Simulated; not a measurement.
# Isostructural YSb, LaSb, LuSb: table of trends, by script

All numbers are computed with the Python package of the program. Level of theory: DFT LDA, plane waves, PAW.

## (1) Starting point

YSb Fm-3m: Symmetry: Fm-3m, No. 225, cubic system. The conventional cell has a = 6.190 Å, b = 6.190 Å, c = 6.190 Å, α = 90.00°, β = 90.00°, γ = 90.00°. Around Y (site symmetry m-3m) lie 6 Sb at 3.10 Å. Sb (site symmetry m-3m) is surrounded by 6 Y at 3.10 Å.

LaSb Fm-3m: Symmetry: Fm-3m, No. 225, cubic system. The conventional cell has a = 6.490 Å, b = 6.490 Å, c = 6.490 Å, α = 90.00°, β = 90.00°, γ = 90.00°. La (site symmetry m-3m) has 6 Sb at 3.25 Å as nearest neighbours. Sb (site symmetry m-3m) has 6 La at 3.25 Å as nearest neighbours.

LuSb Fm-3m: The structure is cubic, space group Fm-3m (No. 225). The conventional cell has a = 6.079 Å, b = 6.079 Å, c = 6.079 Å, α = 90.00°, β = 90.00°, γ = 90.00°. Lu (site symmetry m-3m) has 6 Sb at 3.04 Å as nearest neighbours. Sb (site symmetry m-3m) has 6 Lu at 3.04 Å as nearest neighbours.

The script holds or builds the structure itself.

## (2) The code

trend_ysb.py reads:

```python
# -*- coding: utf-8 -*-
import warnings

import dft as az
import numpy as np

PHASES = {
    "YSb": (
        [(0.0, 3.095, 3.095), (3.095, 0.0, 3.095), (3.095, 3.095, 0.0)],
        [
            ("Y", (0.5, 0.5, 0.5)),
            ("Sb", (0.0, 0.0, 0.0)),
        ],
    ),
    "LaSb": (
        [(0.0, 3.245, 3.245), (3.245, 0.0, 3.245), (3.245, 3.245, 0.0)],
        [
            ("La", (0.0, 0.0, 0.0)),
            ("Sb", (0.5, 0.5, 0.5)),
        ],
    ),
    "LuSb": (
        [(0.0, 3.039331, 3.039331), (3.039331, 0.0, 3.039331), (3.039331, 3.039331, 0.0)],
        [
            ("Lu", (0.0, 0.0, 0.0)),
            ("Sb", (0.5, 0.5, 0.5)),
        ],
    ),
}


def build(vectors, sites):
    crystal = az.Crystal(lattice=az.Lattice.of(vectors))
    for symbol, position in sites:
        crystal = crystal.atom(symbol, position)
    return crystal


def ground_state(name, crystal, relax=True):
    calc = (
        crystal.calculation()
        .functional("LDA")
        .basis(380)
        .scf(tolerance=1e-09, max_iterations=100)
        .kpoints(spacing=0.39)
        .occupations("cold", width=0.1)
        .stress()
        .band_table()
    )
    if relax:
        calc = calc.relax(force_tolerance=0.03, fix_cell=["shape"])
    return calc.run()

def bulk_modulus(name, outcome, step=0.01):
    # B = -V dP/dV from the pressures of two uniformly scaled cells, atoms held at their fractions
    pressure = []
    for factor in (1 - step, 1.0, 1 + step):
        cell = az.Crystal(lattice=az.Lattice.of(outcome.lattice.cell_ang * factor ** (1 / 3)))
        for site in outcome.report["lattice"]["sites"]:
            cell = cell.atom(site["symbol"], site["position_frac"])
        pressure.append(np.trace(ground_state(name, cell, relax=False).report["stress_gpa"]) / 3)
    slope, bend = (pressure[0] - pressure[2]) / (2 * step), abs(pressure[0] + pressure[2] - 2 * pressure[1])
    # a jump of mesh or basis between the cells shows as a kink: no modulus then
    return float(slope) if bend < 12 * step**2 * abs(slope) + 0.15 and abs(pressure[1]) < 1.5 else float("nan")


def volume_per_atom(outcome):
    return abs(np.linalg.det(outcome.lattice.cell_ang)) / len(outcome.lattice.sites)


def main():
    warnings.simplefilter("ignore")

    phases = {name: build(*cell) for name, cell in PHASES.items()}

    done = {}
    for name, crystal in phases.items():
        try:
            done[name] = ground_state(name, crystal)
        except az.NonConvergedError as error:
            print(name, "did not converge:", str(error)[:120])

    rows = [(name, volume_per_atom(o), bulk_modulus(name, o)) for name, o in done.items()]
    print("  compound  V (A^3/atom)     B (GPa)")
    for row in rows:
        print(f"{str(row[0]):>10}  {row[1]:12.3f}  {row[2]:10.0f}")


if __name__ == "__main__":
    main()
```

## (3) The run

Command:

```sh
python trend_ysb.py
```

Q: Estimate wall time and peak memory on 1 thread of Arm Neoverse V2, shared host.

About 19 s, with a peak of 0.4 GiB.
